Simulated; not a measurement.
# AcAs: finding the volume of zero pressure

An exercise on one series of results from a longer session: the logs are not shown, and one member is left open.

Program: an electronic-structure code. Level of theory: DFT PBE, scalar-relativistic, plane waves, PAW. These are calculated values, not measurements.

1 further run of the same task is left out (it didn't finish).

## Starting point

It takes space group Pm-3m (No. 221, cubic). Conventional cell: a = 4.072 Å, b = 4.072 Å, c = 4.072 Å, α = 90.00°, β = 90.00°, γ = 90.00°. Ac (site symmetry m-3m) has 8 As at 3.53 Å as nearest neighbours. As (site symmetry m-3m) has 8 Ac at 3.53 Å as nearest neighbours.

As a file:

```
Ac As
1.0
     4.07169    0.00000    0.00000
     0.00000    4.07169    0.00000
     0.00000    0.00000    4.07169
Ac As
1 1
Cartesian
  0.0000 0.0000 0.0000
  2.0358 2.0358 2.0358
```

Set-up of the first run:

Input file input.yaml:

```yaml
crystal:
  lattice:
    - [4.0716939826, 0.0, 0.0]
    - [0.0, 4.0716939826, 0.0]
    - [0.0, 0.0, 4.0716939826]
  atoms:
    - { symbol: Ac, position: [0.0, 0.0, 0.0] }
    - { symbol: As, position: [0.5, 0.5, 0.5] }
basis:
  ecutwfc: 600
  ecutrho_ratio: 5
kpoints:
  mp_grid: { grid: [6, 6, 6] }
hamiltonian:
  xc: pbe
scf:
  occupations: { method: gaussian, width: 0.1 }
output:
  forces: true
  stress: true
  eigenvalues: true
```

Launch:

```sh
> dft run input.yaml --threads 2 --pin off --max-ram 5632MiB --backend cpu --events-out ev --progress --plain --runs-dir out
```

Among the steps run: Coarse mesh, 33.75 Å³/atom; Coarse mesh, 32.26 Å³/atom; Coarse mesh, 30.65 Å³/atom; Coarse mesh, 29.11 Å³/atom; Fine mesh, 29.11 Å³/atom; Fine mesh, 29.00 Å³/atom; Fine mesh, 29.05 Å³/atom.

One table of the session follows, with a row left open; its other results are not shown here.

It belongs to the step «Pressure against volume». 

| mesh | volume (Å³/atom) | pressure (GPa) |
| --- | --- | --- |
| 6×6×6 | 33.752 | -6.63 |
| 6×6×6 | 32.259 | ? |
| 6×6×6 | 30.646 | -2.86 |
| 6×6×6 | 29.114 | -0.09 |
| 12×12×12 | 29.114 | -0.12 |
| 12×12×12 | 28.997 | 0.12 |
| 12×12×12 | 29.053 | 0.00 |

**Question.** Estimate the row for 6×6×6, 32.259.

**Answer.** pressure (GPa): -5.08. In the column «pressure (GPa)» it lies between 6×6×6, 33.752 (-6.63) and 6×6×6, 30.646 (-2.86).

Time and hardware: 7 timed runs behind this (PBE single point; inputs of 2 atoms) took 1.3 to 4.2 s of wall time each (median 2 s), on 2 threads of Intel Xeon 6975P-C (Granite Rapids). The hosts were shared, and the program was a development build.
